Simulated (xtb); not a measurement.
# C2H4BBrF− (SMILES F/C=C/[BH2-]Br): GFN1-xTB

Aim: the energy change on altering one bond length of C2H4BBrF− at GFN1-xTB, from 2 runs. 

The calculation is run with xtb 6.7.1.

2 further runs of the same task are left out: 2 set aside as unsound or not needed.

**1. The structure to begin with**

C2H4BBrF− has 9 atoms, charge -1, and is taken as a singlet. SMILES: `F/C=C/[BH2-]Br`. The shape is that of a GFN2-xTB optimisation. This is one conformer, not always the lowest.

Bond lengths: F1–C2 1.390 Å, C2–C3 1.312 Å, C3–B4 1.604 Å, B4–Br5 2.030 Å, C2–H6 1.080 Å, C3–H7 1.088 Å, B4–H8 1.209 Å, B4–H9 1.209 Å. Some angles: F1–C2–C3 122.8°, C2–C3–B4 127.5°, C3–B4–Br5 110.6°, F1–C2–H6 109.6°, C3–C2–H6 127.6°, C2–C3–H7 116.9°, B4–C3–H7 115.6°, C3–B4–H8 110.2°, C3–B4–H9 110.2°, Br5–B4–H8 107.4°.

**2. Energy and gradient at GFN1-xTB**

Contents of .CHRG:

```
-1
```

Contents of .UHF:

```
0
```

Contents of in.coord:

```
$coord angs
    -2.0748000     1.3364200     1.0285500  F
    -0.8043800     0.9195000     0.6490600  C
    -0.5937500    -0.1702200    -0.0513700  C
     0.8150900    -0.7562800    -0.5448000  B
     2.3374700     0.4514100     0.0418900  Br
    -0.0685600     1.6195300     1.0160600  H
    -1.4686500    -0.7534600    -0.3310200  H
     1.0090300    -1.8445200    -0.0558900  H
     0.8485600    -0.8023700    -1.7524800  H
$end
```

Started as:

```
$ xtb in.coord --gfn 1 --grad --json -P 1 > xtb.out
```

What it wrote:

```text
* xtb version 6.7.1
[...]
          :  # basis functions                  34          :
[...]
          :  # electrons                        30          :
[...]
          :  Hamiltonian                  GFN1-xTB          :
[...]
          :  net charge                         -1          :
          :  unpaired electrons                  0          :
[...]
   *** convergence criteria satisfied after 11 iterations ***
[...]
         ::                     SUMMARY                     ::
         :::::::::::::::::::::::::::::::::::::::::::::::::::::
         :: total energy             -17.026799118355 Eh    ::
         :: gradient norm              0.026432151615 Eh/a0 ::
         :: HOMO-LUMO gap              3.654654003513 eV    ::
         ::.................................................::
         :: SCC energy               -17.158923519498 Eh    ::
         :: -> electrostatic           0.133902766423 Eh    ::
         :: repulsion energy           0.135115072792 Eh    ::
         :: dispersion energy         -0.002990671648 Eh    ::
         :: halogen bond corr.         0.000000000000 Eh    ::
         :: add. restraining           0.000000000000 Eh    ::
         :: total charge              -1.000000000000 e     ::
         :::::::::::::::::::::::::::::::::::::::::::::::::::::
[...]
        15        2.0000           -0.1662829              -4.5248 (HOMO)
        16                         -0.0319768              -0.8701 (LUMO)
[...]
     #   Z sym  total        # sym  WBO       # sym  WBO       # sym  WBO
 ---------------------------------------------------------------------------
     1   9 F    0.970 --     2 C    0.852
     2   6 C    3.825 --     3 C    1.924     6 H    0.971     1 F    0.852
     3   6 C    3.924 --     2 C    1.924     7 H    0.970     4 B    0.936
     4   5 B    3.704 --     3 C    0.936     9 H    0.932     8 H    0.931
                             5 Br   0.863
     5  35 Br   0.944 --     4 B    0.863
     6   1 H    1.047 --     2 C    0.971
     7   1 H    1.013 --     3 C    0.970
     8   1 H    0.991 --     4 B    0.931
     9   1 H    0.991 --     4 B    0.932
 ---------------------------------------------------------------------------
[...]
          | TOTAL ENERGY              -17.026799118355 Eh   |
          | GRADIENT NORM               0.026432151615 Eh/α |
          | HOMO-LUMO GAP               3.654654003513 eV   |
           -------------------------------------------------
[...]
```

Standard error:

```text
normal termination of xtb
```

It took 0.025 s on 1 thread of AMD EPYC 9R45 (Zen 5), shared host.

**3. The distorted shape at the same level**

Contents of in.coord:

```
$coord angs
    -2.1329840     1.6629040     0.8818720  F
    -0.8625640     1.2459840     0.5023820  C
    -0.6519340     0.1562640    -0.1980480  C
     0.7569060    -0.4297960    -0.6914780  B
     2.2792860     0.7778940    -0.1047880  Br
    -0.1267440     1.9460140     0.8693820  H
    -1.5268340    -0.4269760    -0.4776980  H
     1.0090300    -1.8445200    -0.0558900  H
     0.7903760    -0.4758860    -1.8991580  H
$end
```

Started as:

```
$ xtb in.coord --gfn 1 --grad -c -1 > out.txt 2> xtb.err
```

What it wrote:

```text
* xtb version 6.7.1
[...]
          :  # basis functions                  34          :
[...]
          :  # electrons                        30          :
[...]
          :  Hamiltonian                  GFN1-xTB          :
[...]
          :  net charge                         -1          :
          :  unpaired electrons                  0          :
[...]
   *** convergence criteria satisfied after 10 iterations ***
[...]
         ::                     SUMMARY                     ::
         :::::::::::::::::::::::::::::::::::::::::::::::::::::
         :: total energy             -17.003567571964 Eh    ::
         :: gradient norm              0.068344119751 Eh/a0 ::
         :: HOMO-LUMO gap              3.568599538394 eV    ::
         ::.................................................::
         :: SCC energy               -17.125894961784 Eh    ::
         :: -> electrostatic           0.131711951971 Eh    ::
         :: repulsion energy           0.125522385149 Eh    ::
         :: dispersion energy         -0.003194995328 Eh    ::
         :: halogen bond corr.         0.000000000000 Eh    ::
         :: add. restraining           0.000000000000 Eh    ::
         :: total charge              -1.000000000000 e     ::
         :::::::::::::::::::::::::::::::::::::::::::::::::::::
[...]
        15        2.0000           -0.1749550              -4.7608 (HOMO)
        16                         -0.0438114              -1.1922 (LUMO)
[...]
     #   Z sym  total        # sym  WBO       # sym  WBO       # sym  WBO
 ---------------------------------------------------------------------------
     1   9 F    0.976 --     2 C    0.857
     2   6 C    3.829 --     3 C    1.919     6 H    0.971     1 F    0.857
     3   6 C    3.930 --     2 C    1.919     7 H    0.970     4 B    0.945
     4   5 B    3.658 --     3 C    0.945     9 H    0.939     5 Br   0.883
                             8 H    0.852
     5  35 Br   0.979 --     4 B    0.883
     6   1 H    1.046 --     2 C    0.971
     7   1 H    1.015 --     3 C    0.970
     8   1 H    0.948 --     4 B    0.852
     9   1 H    1.000 --     4 B    0.939
 ---------------------------------------------------------------------------
[...]
          | TOTAL ENERGY              -17.003567571964 Eh   |
          | GRADIENT NORM               0.068344119751 Eh/α |
          | HOMO-LUMO GAP               3.568599538394 eV   |
           -------------------------------------------------
[...]
```

Standard error:

```text
normal termination of xtb
```

It took 0.025 s on 1 thread of AMD EPYC 9R45 (Zen 5), shared host.

**4. Summary of results**

At GFN1-xTB:

```
                                                         quantity         value
                                        first shape: total energy  -17.02680 Eh
                                         first shape: HOMO energy      -4.52 eV
                                         first shape: LUMO energy      -0.87 eV
                                       first shape: HOMO–LUMO gap       3.65 eV
                                   first shape: dispersion energy  -7.85 kJ/mol
                            first shape: largest force on an atom    1.122 eV/Å
                                    distorted shape: total energy  -17.00357 Eh
                                     distorted shape: HOMO energy      -4.76 eV
                                     distorted shape: LUMO energy      -1.19 eV
                                   distorted shape: HOMO–LUMO gap       3.57 eV
                               distorted shape: dispersion energy  -8.39 kJ/mol
                        distorted shape: largest force on an atom    2.655 eV/Å
energy change with the B4–H8 bond stretched from 1.209 to 1.571 Å      0.632 eV
```

With the B4–H8 bond stretched from 1.209 to 1.571 Å the energy rises by 0.63 eV (14.6 kcal/mol). The first shape isn't relaxed at this level, so the change isn't measured from a minimum. The largest force (first shape) is 1.12 eV/Å: the shape isn't a stationary point for this species at this level. Mulliken charges (first shape) run from -0.34 on F1 to +0.15 on C2.
